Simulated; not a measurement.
**GaF (SMILES [F][Ga]) at CAM-B3LYP/STO-3G**

What is the electronic atomisation energy of GaF at CAM-B3LYP/STO-3G? 

Program for the calculation: unnamed code.

### Step 1. The molecule

GaF: 2 atoms, total charge 0, spin state singlet. As SMILES, `[F][Ga]`. The shape comes from GFN2-xTB, which is rough for such elements, and wasn't checked as a minimum.

Bond lengths: F1–Ga2 1.799 Å.

### Step 2. The energy at CAM-B3LYP/STO-3G

Input file job.yaml:

```yaml
crystal:
  periodic: [false, false, false]
  atoms:
    - {symbol: F, position_ang: [0.000000, 0.000000, 0.000000]}
    - {symbol: Ga, position_ang: [0.000000, 0.000000, 1.799150]}
basis:
  gaussian: {orbitals: STO-3G}
hamiltonian: {xc: {name: CAM-B3LYP}}
accuracy: high
```

On the command line:

```console
$ dft run job.yaml --threads 1 --pin off --max-ram 2610MiB --events-out events.jsonl --progress --plain --runs-dir runs
```

Log:

```text
Warning: RAYON_NUM_THREADS=1 ignored (pool sized by the plan → 1); use --threads N
Functional definition: CAM-B3LYP
  name "CAM-B3LYP"
  parameter alpha = 0.19
  parameter beta = 0.46
  parameter omega = 0.33/bohr
  parameter ac = 0.81
  exchange = (1 - alpha - beta)*b88_x + beta*b88_x_sr(omega) + alpha*exact_x + beta*exact_x_lr(omega)
  correlation = (1 - ac)*vwn5_c + ac*lyp_c
297 factors; integrals over basis functions are off by at most 1.1e-8 eV
102 factors; integrals over basis functions are off by at most 1.1e-9 eV
mean field evaluation 1: about -54144.7637 eV, gradient 1.5e2 eV
mean field evaluation 2: about -54174.0801 eV, gradient 1.1e2 eV
mean field evaluation 4: about -54298.0566 eV, gradient 1.3e2 eV
mean field evaluation 8: about -54407.4051 eV, gradient 4.6e1 eV
mean field evaluation 16: about -54433.6725 eV, gradient 3.5e1 eV
mean field evaluation 32: about -54438.0179 eV, gradient 1.1e-1 eV
mean field evaluation 64: about -54438.0335 eV, gradient 4.3e-3 eV
mean field evaluation 96: about -54437.9528 eV, gradient 3.0e0 eV
mean field evaluation 128: about -54438.0056 eV, gradient 5.6e-5 eV
mean field evaluation 160: about -54438.0154 eV, gradient 1.0e-1 eV
mean field evaluation 192: about -54438.0183 eV, gradient 1.2e-2 eV
mean field evaluation 224: about -54438.0320 eV, gradient 1.0e-1 eV
mean field evaluation 256: about -54438.0227 eV, gradient 3.5e-2 eV
mean field evaluation 288: about -54437.8964 eV, gradient 3.1e0 eV
mean field evaluation 320: about -54437.8197 eV, gradient 1.8e0 eV
mean field -54438.03352745 eV, -2000.5608327094 hartree, gradient 2.9e-8 eV, S^2 0.000000; 15 other end points of the search recorded, 0 dependent functions left out
reference -54438.03353799 eV, -2000.5608330967 hartree; 20, 20 occupied and 3, 3 virtual orbitals, 297 factors
Total energy: -54438.03353799 eV, -2000.5608330967 hartree
```

Run time: 14 s. Hardware: 1 thread of Arm Neoverse V1, shared host.

### Step 3. The F atom

Input file molecule.yaml:

```yaml
basis:
  gaussian: {orbitals: STO-3G}
crystal:
  periodic: [false, false, false]
  atoms:
    - {symbol: F, position_ang: [0.000000, 0.000000, 0.000000]}
magnetization: {spin_polarized: true, initial_magnetization: 1}
hamiltonian: {xc: {name: CAM-B3LYP}}
accuracy: high
```

Run the same way, it converges to -98.23985 Eh (log not shown).

### Step 4. The Ga atom, same level

Input file run.yaml:

```yaml
crystal:
  periodic: [false, false, false]
  atoms:
    - {symbol: Ga, position_ang: [0.000000, 0.000000, 0.000000]}
basis:
  gaussian: {orbitals: STO-3G}
magnetization: {spin_polarized: true, initial_magnetization: 1}
hamiltonian: {xc: {name: CAM-B3LYP}}
accuracy: high
```

Run the same way, it converges to -1902.17170 Eh (log not shown).

### Step 5. Summary of results

At CAM-B3LYP/STO-3G:

| quantity | value |
| --- | --- |
| molecule: total energy | -2000.56083 Eh |
| F atom: total energy | -98.23985 Eh |
| F atom: ⟨S²⟩ | 0.750 |
| Ga atom: total energy | -1902.17170 Eh |
| Ga atom: ⟨S²⟩ | 1.649 |
| electronic atomisation energy | 4.062 eV |

Taking the molecule apart into free atoms costs 4.06 eV (392 kJ/mol), before zero-point energy and without spin-orbit coupling. In a minimal basis such a difference can be off by several eV, whatever the method. ⟨S²⟩ (Ga atom) is 1.65 where a pure doublet has 0.75: the reference is spin-contaminated.
